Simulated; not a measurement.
**MoPd3: structure types compared**

2 trial structures of MoPd3 are relaxed, then compared.

Computed with an electronic-structure code (DFT PBE, scalar-relativistic, plane waves, PAW, unless a step's input says otherwise).

1 further run of the same task is left out (it didn't finish).

### Step 1. The starting structure

Symmetry: Fm-3m, No. 225, cubic system. Conventional cell: a = 6.361 Å, b = 6.361 Å, c = 6.361 Å, α = 90.00°, β = 90.00°, γ = 90.00°. Mo (site symmetry m-3m) has 8 Pd at 2.75 Å as nearest neighbours. Pd (site symmetry m-3m) has 8 Pd at 2.75 Å as nearest neighbours. Around Pd (site symmetry -43m) lie 4 Mo at 2.75 Å and 4 Pd at 2.75 Å.

As a file:

```
CELL_PARAMETERS angstrom
0.00000 3.18066 3.18066
3.18066 0.00000 3.18066
3.18066 3.18066 0.00000
ATOMIC_POSITIONS crystal
Mo 0.00000 0.00000 0.00000
Pd 0.50000 0.50000 0.50000
Pd 0.25000 0.25000 0.25000
Pd 0.75000 0.75000 0.75000
```

This is candidate A: BiF3 (D0_3) type (Fm-3m, No. 225).

### Step 2. A first look at the start (candidate A)

The input, input.yaml:

```yaml
crystal:
  lattice:
    - [0.0, 3.1806560339, 3.1806560339]
    - [3.1806560339, 0.0, 3.1806560339]
    - [3.1806560339, 3.1806560339, 0.0]
  atoms:
    - { symbol: Mo, position: [0.0, 0.0, 0.0] }
    - { symbol: Pd, position: [0.5, 0.5, 0.5] }
    - { symbol: Pd, position: [0.25, 0.25, 0.25] }
    - { symbol: Pd, position: [0.75, 0.75, 0.75] }
basis:
  ecutwfc: 420
kpoints:
  mp_grid: { grid: [6, 6, 6] }
hamiltonian:
  xc: pbe
scf:
  occupations: { method: gaussian, width: 0.1 }
  lower_state_search: "off"
output:
  forces: true
  stress: true
  eigenvalues: true
```

Command:

```bash
dft run input.yaml --threads 1 --pin off --max-ram 2560MiB --backend cpu --events-out ev --progress --plain --runs-dir out
```

Output (excerpt; [...] marks lines left out):

```text
Warning: RAYON_NUM_THREADS=1 ignored (pool sized by the plan → 1); use --threads N
[...]
Pseudopotentials: kind: paw
Pseudopotential: Mo, paw, valence charge 14, recommended cutoff 420 eV (normal), Mo.paw
Pseudopotential: Pd, paw, valence charge 18, recommended cutoff 420 eV (normal), Pd.paw
Functional definition: PBE
[...]
Crystal: 4 atoms, lattice volume = 64.355 Å³
Basis set: ecut = 420 eV, 1243 PW (Γ), exchange–correlation on 64×64×64 points (8 copies of the dense FFT grid, shifted against one another)
Bands: 41, of which v1, the nominal top of the filled ones, is band 34 counted from 1 (33 counted from 0)
Symmetry: 48 space group operations
Space group: Fm-3m (ITA 225), of the structure as read, at distance tolerance 4.0e-5 Å
[...]
SCF converged after 6 iterations
Free energy (F): -25874.012806 eV
[...]
E sigma→0 (E₀):  -25873.998278 eV
Entropy (-TS):   -0.029057 eV (-7.264 meV/atom)
Fermi energy:    18.777346 eV
[...]
--- Forces (eV/Å), atoms counted from 1 ---
  atom   1  Mo    -0.00000000     0.00000000     0.00000000
  atom   2  Pd     0.00000000    -0.00000000     0.00000000
  atom   3  Pd    -0.00000000    -0.00000000    -0.00000000
  atom   4  Pd    -0.00000000    -0.00000000     0.00000000
[...]
--- Stress (GPa, compression-positive) ---
       -7.938330       0.000000      -0.000000
       -0.000000      -7.938330      -0.000000
       -0.000000      -0.000000      -7.938330
  P = ⅓ Tr σ = -7.9383 GPa (-79.383 kbar)
--- Band table (eV; the first three rows and the last of 16) ---
[...]
```

It took 1.9 s on 1 thread of Arm Neoverse V2, shared host; peak memory 0.33 GiB.

The probe gives pressure -7.9 GPa, largest force 0.00 eV/Å, gap on this mesh none (metal). With stress or forces this large, a rough relaxation on a coarse mesh goes ahead of the careful one.

### Step 3. Rough relaxation on the coarse mesh (candidate A)

input.yaml, as its differences from that of step 2:

```diff
@@ -23 +23,6 @@
   eigenvalues: true
+relax:
+  adjacent_minimum: "off"
+  f_tol: 0.04
+  max_steps: 70
+  cell: { stress_tol: 0.4 }
```

Command:

```bash
dft run input.yaml --threads 1 --pin off --max-ram 2560MiB --backend cpu --events-out ev --progress --plain --runs-dir out
```

Output:

```text
Warning: RAYON_NUM_THREADS=1 ignored (pool sized by the plan → 1); use --threads N
Engine: dft, aarch64-unknown-linux-gnu
[... 4 set-up lines as earlier in the session ...]
  parameter kappa = 0.804
  parameter beta = 0.06672455060314922
  exchange = pbe_x(kappa = kappa, mu = beta*pi^2/3)
  correlation = pbe_c(beta = beta)
Crystal: 4 atoms, lattice volume = 64.355 Å³
Basis set: ecut = 420 eV, 1243 PW (Γ), exchange–correlation on 64×64×64 points (8 copies of the dense FFT grid, shifted against one another)
Bands: 41, of which v1, the nominal top of the filled ones, is band 34 counted from 1 (33 counted from 0)
[... 2 set-up lines as earlier in the session ...]
k-points: 16 of 216
Non-local potential: Mo, projectors of the file, l = 0: 3, l = 1: 2, l = 2: 2, l = 3: 1
Non-local potential: Pd, projectors of the file, l = 0: 2, l = 1: 2, l = 2: 2, l = 3: 1
PAW form: soft (Blöchl's): semilocal exchange-correlation on the pseudo side does not see the compensation charge
PAW one-centre angular grid: Mo, 590 points (default); XC on 64 Gauss nodes
PAW one-centre angular grid: Pd, 590 points (default); XC on 64 Gauss nodes
Initial density: superposition of atomic densities (neutral atoms: chi_scale 0, normalization atom), corrected by the library's trained network
Initial wavefunctions: pseudopotential atomic-orbital guess
Functional: x = pbe(κ = 0.804, μ = 0.2195149727645171), c = pbe(β = 0.06672455060314922)
SCF iter   1: F=—  HF=-25874.015486 eV  |F-HF|=—  |Δ(HF+E_count)|=         —  Δρ=6.91e-3  dr2=4.54e-2  ethr=1.77e-3  ⟨swp⟩=5.4  Hψ=2396  notcnv=0
preconditioner: auto → Kerker (q_TF=auto, 2.753 Å⁻¹)  [metal: Δε(μ)=0.075 eV  Ē_g=5.869 eV  σ=0.100 eV  W_gap=0.38  n_scr=14 (ndim 8)  ℏωp=27.8 eV  f_vac=0.000  D(μ)=5.79/eV (n_scr^D=64)]
SCF iter   2: F=—  HF=-25874.013128 eV  |F-HF|=—  |Δ(HF+E_count)|=   2.36e-3  Δρ=2.99e-3  dr2=8.87e-3  ethr=6.68e-5  ⟨swp⟩=1.0  Hψ=784  notcnv=0
SCF iter   3: F=—  HF=-25874.012797 eV  |F-HF|=—  |Δ(HF+E_count)|=   3.31e-4  Δρ=5.74e-4  dr2=3.01e-4  ethr=1.31e-5  ⟨swp⟩=1.1  Hψ=632  notcnv=0
SCF iter   4: F=—  HF=-25874.012805 eV  |F-HF|=—  |Δ(HF+E_count)|=   8.54e-6  Δρ=1.06e-4  dr2=3.79e-6  ethr=4.43e-7  ⟨swp⟩=1.8  Hψ=704  notcnv=0
SCF iter   5: F=—  HF=-25874.012806 eV  |F-HF|=—  |Δ(HF+E_count)|=   9.41e-7  Δρ=2.33e-5  dr2=4.51e-7  ethr=5.58e-9  ⟨swp⟩=2.0  Hψ=1128  notcnv=0
SCF iter   6: F=-25874.012806 eV  HF=-25874.012806 eV  |F-HF|=3.14e-8  |Δ(HF+E_count)|=   3.37e-8  Δρ=7.55e-6  dr2=4.75e-8  ethr=1.47e-10  ⟨swp⟩=7.3  Hψ=2351  notcnv=0
SCF 1 converged in 6 iterations: F = -25874.012806 eV  dr2 = 4.75e-8
relax step   1: F+E_penalty+E_count = -25874.01280600 eV  Δ(F+E_penalty+E_count) = +0.000e0 eV  max|allowed force component| = 1.446e-18 eV/Å  Δτ_max = 0.0000 Å  P = -7.938 GPa  Ω = 64.355 Å³  (6 SCF iters, dr2 threshold 1.00e-7 eV, accepted)
Crystal: 4 atoms, lattice volume = 57.496 Å³
Basis set: ecut = 420 eV, 1139 PW (Γ), exchange–correlation on 64×64×64 points (8 copies of the dense FFT grid, shifted against one another)
Initial density: handed on by an earlier stage of this run
Initial wavefunctions: those handed on with the density
iter 1 solved again at ethr=1.03e-3 eV; its pass at ethr=3.10e-3 eV (dr2=7.00e-1 eV) is discarded
SCF iter   1: F=—  HF=-25873.971074 eV  |F-HF|=—  |Δ(HF+E_count)|=         —  Δρ=2.51e-2  dr2=7.03e-1  ethr=1.03e-3  ⟨swp⟩=1.0  Hψ=2806  notcnv=0
preconditioner: auto → Kerker (q_TF=auto, 2.806 Å⁻¹)  [metal: Δε(μ)=0.082 eV  Ē_g=6.641 eV  σ=0.100 eV  W_gap=0.44  n_scr=14 (ndim 8)  ℏωp=29.4 eV  f_vac=0.000  D(μ)=4.79/eV (n_scr^D=58)]
SCF iter   2: F=—  HF=-25873.916412 eV  |F-HF|=—  |Δ(HF+E_count)|=   5.47e-2  Δρ=1.26e-2  dr2=1.85e-1  ethr=1.03e-3  ⟨swp⟩=1.6  Hψ=674  notcnv=0
SCF iter   3: F=—  HF=-25873.897191 eV  |F-HF|=—  |Δ(HF+E_count)|=   1.92e-2  Δρ=1.92e-3  dr2=3.53e-3  ethr=2.73e-4  ⟨swp⟩=1.1  Hψ=659  notcnv=0
SCF iter   4: F=—  HF=-25873.897042 eV  |F-HF|=—  |Δ(HF+E_count)|=   1.49e-4  Δρ=4.41e-4  dr2=7.51e-5  ethr=5.19e-6  ⟨swp⟩=1.8  Hψ=720  notcnv=0
SCF iter   5: F=—  HF=-25873.897040 eV  |F-HF|=—  |Δ(HF+E_count)|=   2.82e-6  Δρ=7.98e-5  dr2=5.15e-6  ethr=1.10e-7  ⟨swp⟩=2.0  Hψ=1144  notcnv=0
SCF iter   6: F=-25873.897039 eV  HF=-25873.897039 eV  |F-HF|=1.09e-7  |Δ(HF+E_count)|=   1.49e-7  Δρ=2.28e-5  dr2=2.13e-7  ethr=5.88e-10  ⟨swp⟩=5.7  Hψ=2485  notcnv=0
SCF 2 converged in 6 iterations: F = -25873.897039 eV  dr2 = 2.13e-7
relax step   2: F+E_penalty+E_count = -25873.89703929 eV  Δ(F+E_penalty+E_count) = +1.158e-1 eV  max|allowed force component| = 2.313e-17 eV/Å  Δτ_max = 0.0000 Å  P = +16.209 GPa  Ω = 57.496 Å³  energy of the carried Pulay correction = +2.481e-3 eV  (6 SCF iters, dr2 threshold 4.00e-7 eV, rejected (line search))
Crystal: 4 atoms, lattice volume = 61.927 Å³
iter 1 solved again at ethr=5.78e-4 eV; its pass at ethr=3.10e-3 eV (dr2=3.93e-1 eV) is discarded
SCF iter   1: F=—  HF=-25874.124609 eV  |F-HF|=—  |Δ(HF+E_count)|=         —  Δρ=1.75e-2  dr2=3.93e-1  ethr=5.78e-4  ⟨swp⟩=1.0  Hψ=3198  notcnv=0
preconditioner: auto → Kerker (q_TF=auto, 2.771 Å⁻¹)  [metal: Δε(μ)=0.057 eV  Ē_g=6.259 eV  σ=0.100 eV  W_gap=0.31  n_scr=14 (ndim 8)  ℏωp=28.3 eV  f_vac=0.000  D(μ)=5.72/eV (n_scr^D=64)]
SCF iter   2: F=—  HF=-25874.095270 eV  |F-HF|=—  |Δ(HF+E_count)|=   2.93e-2  Δρ=8.72e-3  dr2=1.02e-1  ethr=5.78e-4  ⟨swp⟩=1.0  Hψ=656  notcnv=0
SCF iter   3: F=—  HF=-25874.085146 eV  |F-HF|=—  |Δ(HF+E_count)|=   1.01e-2  Δρ=1.24e-3  dr2=1.49e-3  ethr=1.49e-4  ⟨swp⟩=1.1  Hψ=659  notcnv=0
SCF iter   4: F=—  HF=-25874.085079 eV  |F-HF|=—  |Δ(HF+E_count)|=   6.71e-5  Δρ=3.48e-4  dr2=4.41e-5  ethr=2.19e-6  ⟨swp⟩=1.9  Hψ=735  notcnv=0
SCF iter   5: F=—  HF=-25874.085077 eV  |F-HF|=—  |Δ(HF+E_count)|=   2.00e-6  Δρ=5.98e-5  dr2=2.87e-6  ethr=6.49e-8  ⟨swp⟩=2.0  Hψ=1143  notcnv=0
SCF iter   6: F=—  HF=-25874.085082 eV  |F-HF|=—  |Δ(HF+E_count)|=   5.08e-6  Δρ=1.21e-5  dr2=6.14e-8  ethr=4.22e-9  ⟨swp⟩=1.1  Hψ=657  notcnv=0
SCF iter   7: F=—  HF=-25874.085082 eV  |F-HF|=—  |Δ(HF+E_count)|=   5.37e-9  Δρ=3.90e-6  dr2=1.17e-8  ethr=9.03e-11  ⟨swp⟩=2.0  Hψ=1041  notcnv=0
SCF iter   8: F=-25874.085082 eV  HF=-25874.085082 eV  |F-HF|=1.09e-10  |Δ(HF+E_count)|=  9.53e-10  Δρ=7.55e-7  dr2=3.04e-10  ethr=3.76e-12  ⟨swp⟩=4.2  Hψ=2121  notcnv=0
SCF 3 converged in 8 iterations: F = -25874.085082 eV  dr2 = 3.04e-10
relax step   3: F+E_penalty+E_count = -25874.08508176 eV  Δ(F+E_penalty+E_count) = -7.228e-2 eV  max|allowed force component| = 1.359e-17 eV/Å  Δτ_max = 0.0000 Å  P = -1.212 GPa  Ω = 61.927 Å³  energy of the carried Pulay correction = +8.476e-4 eV  (8 SCF iters, accepted)
Crystal: 4 atoms, lattice volume = 61.508 Å³
iter 1 solved again at ethr=4.11e-6 eV; its pass at ethr=3.10e-3 eV (dr2=2.80e-3 eV) is discarded
SCF iter   1: F=—  HF=-25874.086960 eV  |F-HF|=—  |Δ(HF+E_count)|=         —  Δρ=1.56e-3  dr2=2.99e-3  ethr=4.11e-6  ⟨swp⟩=2.9  Hψ=2596  notcnv=0
preconditioner: auto → Kerker (q_TF=auto, 2.774 Å⁻¹)  [metal: Δε(μ)=0.049 eV  Ē_g=6.199 eV  σ=0.100 eV  W_gap=0.26  n_scr=14 (ndim 8)  ℏωp=28.4 eV  f_vac=0.000  D(μ)=5.31/eV (n_scr^D=58)]
SCF iter   2: F=—  HF=-25874.086734 eV  |F-HF|=—  |Δ(HF+E_count)|=   2.26e-4  Δρ=7.63e-4  dr2=7.51e-4  ethr=4.11e-6  ⟨swp⟩=1.0  Hψ=656  notcnv=0
SCF iter   3: F=—  HF=-25874.086656 eV  |F-HF|=—  |Δ(HF+E_count)|=   7.82e-5  Δρ=1.20e-4  dr2=1.44e-5  ethr=1.10e-6  ⟨swp⟩=1.1  Hψ=659  notcnv=0
SCF iter   4: F=—  HF=-25874.086665 eV  |F-HF|=—  |Δ(HF+E_count)|=   8.68e-6  Δρ=3.09e-5  dr2=3.49e-7  ethr=2.12e-8  ⟨swp⟩=1.7  Hψ=686  notcnv=0
iter 5 did not close the SCF: its close was put off for the readings that it lacked (scf_convergence_deferred on its scf_iter line)
SCF iter   5: F=-25874.086665 eV  HF=-25874.086665 eV  |F-HF|=8.30e-9  |Δ(HF+E_count)|=   2.72e-8  Δρ=5.20e-6  dr2=1.84e-8  ethr=5.13e-10  ⟨swp⟩=2.1  Hψ=1140  notcnv=0
SCF iter   6: F=-25874.086665 eV  HF=-25874.086665 eV  |F-HF|=3.71e-10  |Δ(HF+E_count)|=   1.09e-9  Δρ=1.39e-6  dr2=8.24e-10  ethr=2.71e-11  ⟨swp⟩=1.5  Hψ=1763  notcnv=0
SCF 4 converged in 6 iterations: F = -25874.086665 eV  dr2 = 8.24e-10
relax step   4: F+E_penalty+E_count = -25874.08666467 eV  Δ(F+E_penalty+E_count) = -1.583e-3 eV  max|allowed force component| = 1.735e-17 eV/Å  Δτ_max = 0.0000 Å  P = +0.122 GPa  Ω = 61.508 Å³  energy of the carried Pulay correction = +9.968e-4 eV  (6 SCF iters, dr2 threshold 4.00e-7 eV, accepted)
Basis set: ecut = 420 eV, 1243 PW (Γ), exchange–correlation on 60×60×60 points (8 copies of the dense FFT grid, shifted against one another)
Initial wavefunctions: pseudopotential atomic-orbital guess (no wavefunctions were taken with the density)
iter 1 solved again at ethr=7.21e-9 eV; its pass at ethr=3.10e-3 eV (dr2=4.90e-6 eV) is discarded
SCF iter   1: F=—  HF=-25874.085412 eV  |F-HF|=—  |Δ(HF+E_count)|=         —  Δρ=1.24e-4  dr2=1.62e-6  ethr=7.21e-9  ⟨swp⟩=3.4  Hψ=4211  notcnv=0
preconditioner: auto → Kerker (q_TF=auto, 2.774 Å⁻¹)  [metal: Δε(μ)=0.053 eV  Ē_g=6.206 eV  σ=0.100 eV  W_gap=0.28  n_scr=14 (ndim 8)  ℏωp=28.4 eV  f_vac=0.000  D(μ)=5.31/eV (n_scr^D=58)]
SCF iter   2: F=—  HF=-25874.085412 eV  |F-HF|=—  |Δ(HF+E_count)|=   6.50e-7  Δρ=6.41e-5  dr2=4.74e-7  ethr=2.38e-9  ⟨swp⟩=2.1  Hψ=1023  notcnv=0
SCF iter   3: F=—  HF=-25874.085412 eV  |F-HF|=—  |Δ(HF+E_count)|=   1.87e-7  Δρ=1.04e-5  dr2=1.57e-8  ethr=6.97e-10  ⟨swp⟩=2.1  Hψ=1186  notcnv=0
iter 4 did not close the SCF: its close was put off for the readings that it lacked (scf_convergence_deferred on its scf_iter line)
SCF iter   4: F=-25874.085412 eV  HF=-25874.085412 eV  |F-HF|=6.18e-11  |Δ(HF+E_count)|=   9.85e-9  Δρ=9.95e-7  dr2=2.48e-10  ethr=2.31e-11  ⟨swp⟩=2.1  Hψ=894  notcnv=0
iter 5 did not close the SCF: its close was put off for the readings that it lacked (scf_convergence_deferred on its scf_iter line)
SCF iter   5: F=-25874.085412 eV  HF=-25874.085412 eV  |F-HF|=7.28e-12  |Δ(HF+E_count)|=  1.31e-10  Δρ=2.10e-7  dr2=2.27e-11  ethr=1.00e-12  ⟨swp⟩=2.1  Hψ=1075  notcnv=0
SCF iter   6: F=-25874.085412 eV  HF=-25874.085412 eV  |F-HF|=3.64e-12  |Δ(HF+E_count)|=    0.00e0  Δρ=6.79e-8  dr2=3.57e-12  ethr=1.00e-12  ⟨swp⟩=1.0  Hψ=1376  notcnv=0
SCF 5 converged in 6 iterations: F = -25874.085412 eV  dr2 = 3.57e-12
relax step   5: F+E_penalty+E_count = -25874.08541174 eV  Δ(F+E_penalty+E_count) = +1.253e-3 eV  max|allowed force component| = 2.082e-17 eV/Å  Δτ_max = 0.0000 Å  P = +0.150 GPa  Ω = 61.508 Å³  stress off target by 1.50e-1 GPa  SCF on the basis re-selected at this cell (its energy is not comparable with the rows above)  (6 SCF iters)
basis re-selected at this cell: Δ(F+E_penalty+E_count) = +1.253e-3 eV, ΔP = +0.027 GPa vs the last step (what re-selecting the basis moved, of the pressure what is left beyond the Pulay correction that the steps carried, after the strain that the cell walked since its last selection, with what the two solves' SCF thresholds leave and, on support functions, any second-order correction that the steps lacked; it is no measure of the basis error at this ecutwfc). The dense FFT grid was sized anew with the basis: this SCF ran on 30×30×30 points, the steps before it on 32×32×32, so part of this shift can come from that change (see relax.cell in the input reference). This SCF's stress stands 1.50e-1 GPa from its target on what of the cell is left free (relax.cell.stress_tol is 4.00e-1 GPa) and its largest allowed force component is 2.08e-17 eV/Å (relax.f_tol is 4.00e-2 eV/Å): within both
SCF converged after 6 iterations
Free energy (F): -25874.085412 eV
Harris-Foulkes:  -25874.085412 eV  (|F-HF|=3.64e-12)
Internal energy: -25874.058879 eV  (E = F + TS)
E sigma→0 (E₀):  -25874.072145 eV
Entropy (-TS):   -0.026533 eV (-6.633 meV/atom)
Fermi energy:    19.924819 eV
--- Per-component energies (eV) ---
  E_band       = -506.509727
  E_kinetic    = 1978.616327
  E_local      = -6289.208661  (includes V_loc(G=0)·N_el)
  E_nonlocal   = 791.586283
  E_hartree    = 2503.197595
  E_xc         = -689.242226
  E_vxc        = -863.543212  (∫ρ·V_xc dr)
  E_paw        = -14450.516388  (= ΣΔE_a)
  E_vpaw       = -1130.356378  (= ΣTr[D̂ρ^β])
  E_aug_tail   = 0.000713  (compensation charges beyond the density's cutoff)
  E_ewald      = -9718.492522
  E_smearing   = -0.026533  (= −TS)
  E_closure    = -0.000000  (closes the sum)
  Σ components = -25874.085412   (vs F -25874.085412, Δ=0.00e0)
--- Forces (eV/Å), atoms counted from 1 ---
  atom   1  Mo    -0.00000000     0.00000000     0.00000000
  atom   2  Pd     0.00000000    -0.00000000     0.00000000
  atom   3  Pd    -0.00000000    -0.00000000    -0.00000000
  atom   4  Pd    -0.00000000     0.00000000     0.00000000
  max |Σ_I F_I| component: 1.39e-17 eV/Å
--- Stress (GPa, compression-positive) ---
        0.149690       0.000000      -0.000000
        0.000000       0.149690       0.000000
       -0.000000       0.000000       0.149690
  P = ⅓ Tr σ = 0.1497 GPa (1.497 kbar)
--- Band table (eV; the first three rows and the last of 16) ---
  k-point 0: bands = ["-64.8565", "-64.8457", "-64.3969", "-41.6042", "-30.5941", "-30.5941", "-30.5941", "-30.5721", "-30.5721", "-30.5721", "-30.1105", "-30.1105", "-30.1105", "-15.6377", "-15.6377", "-15.6377", "12.4450", "14.2897", "14.2897", "15.8372", "15.8372", "15.8372", "16.2333", "16.2333", "16.2333", "16.8586", "16.8586", "16.8586", "18.4495", "18.4495", "18.4871", "18.4871", "20.6534", "20.6534", "20.6534", "21.0321", "21.0321", "27.2873", "28.0178", "28.0178", "28.0178"]
  k-point 1: bands = ["-64.8555", "-64.8463", "-64.3973", "-41.6044", "-30.6012", "-30.5954", "-30.5954", "-30.5726", "-30.5726", "-30.5629", "-30.1124", "-30.1088", "-30.1088", "-15.6394", "-15.6375", "-15.6375", "12.8417", "14.5139", "14.5139", "15.3814", "15.7120", "15.7120", "16.3188", "16.3188", "16.5178", "16.7818", "16.7818", "17.1069", "18.4278", "18.4278", "18.4996", "18.4996", "19.7222", "20.5070", "20.5070", "20.8677", "20.8677", "25.9699", "27.5445", "28.0553", "28.0553"]
  k-point 2: bands = ["-64.8531", "-64.8479", "-64.3981", "-41.6048", "-30.5992", "-30.5978", "-30.5978", "-30.5737", "-30.5737", "-30.5613", "-30.1153", "-30.1054", "-30.1054", "-15.6427", "-15.6372", "-15.6372", "13.8818", "15.1126", "15.1126", "15.2369", "15.6709", "15.6709", "16.2130", "16.2130", "16.2455", "16.4927", "16.4927", "17.1857", "18.3542", "18.3542", "18.6401", "18.6401", "18.7104", "20.0502", "20.0502", "20.6882", "20.6882", "23.1203", "27.5343", "27.7022", "27.7022"]
  k-point 15: bands = ["-64.8507", "-64.8493", "-64.3990", "-41.6053", "-30.6313", "-30.6128", "-30.6020", "-30.5701", "-30.5463", "-30.5440", "-30.1216", "-30.1046", "-30.0972", "-15.6441", "-15.6381", "-15.6356", "14.5142", "14.5288", "15.1477", "15.2089", "15.7250", "15.7280", "16.2368", "16.4046", "16.6263", "16.7779", "17.4779", "17.6840", "18.1313", "18.2810", "18.6512", "18.9022", "18.9809", "19.9272", "20.0818", "21.0865", "21.1056", "21.1660", "21.6834", "22.1010", "29.3197"]
--- Relaxed structure (4 steps of the walk, 3 accepted, 1 SCFs on fresh bases) ---
  F+E_penalty+E_count = -25874.08541174 eV   max|allowed force component| = 2.082e-17 eV/Å   (the final SCF, on the basis selected at the relaxed cell)
  cell:  # Å, volume = 61.5085 Å³
    - [7.006136545231437e-35, 3.1330575457323087, 3.1330575457323087]
    - [3.1330575457323087, 1.9107645123358456e-35, 3.1330575457323087]
    - [3.1330575457323087, 3.1330575457323087, -3.821529024671693e-35]
  atoms:
    - { symbol: Mo, position: [1.0311172298542526e-36, -1.903316750447814e-36, -1.5854813319264313e-36] }
    - { symbol: Pd, position: [0.5, 0.5, 0.5] }
    - { symbol: Pd, position: [0.25, 0.25, 0.25] }
    - { symbol: Pd, position: [0.75, 0.75, 0.75] }
```

Run time: 12 s. Hardware: 1 thread of Arm Neoverse V2, shared host; peak memory 0.35 GiB.

Relaxation path:

```csv
step,E - E(step 1) (eV/cell),largest force component (eV/Å),pressure (GPa),volume (Å³)
1,0.0000,0.0000,-7.94,64.35
2,0.1158,0.0000,16.21,57.50
3,-0.0723,0.0000,-1.21,61.93
4,-0.0739,0.0000,0.12,61.51
5,-0.0726,0.0000,0.15,61.51
```

Step 1 is the start. Step 5 repeats the geometry before it on a plane-wave basis chosen anew for that cell, so its energy need not be comparable with the rows above. Step 2 was tried and not accepted.

Lengths and angles in the start's conventional setting:

|  | before | after | change |
| --- | --- | --- | --- |
| a (Å) | 6.361 | 6.266 | -1.5 % |
| b (Å) | 6.361 | 6.266 | -1.5 % |
| c (Å) | 6.361 | 6.266 | -1.5 % |
| volume (Å³/atom) | 16.09 | 15.38 | -4.4 % |
| shortest distance (Å) | 2.755 | 2.713 | -1.5 % |
| space group (0.01 Å) | Fm-3m | Fm-3m | same |

Forces and stress were held to the start's 48 operations: a distortion of lower symmetry was not tested.

(Part 1 of 3 ends here.)
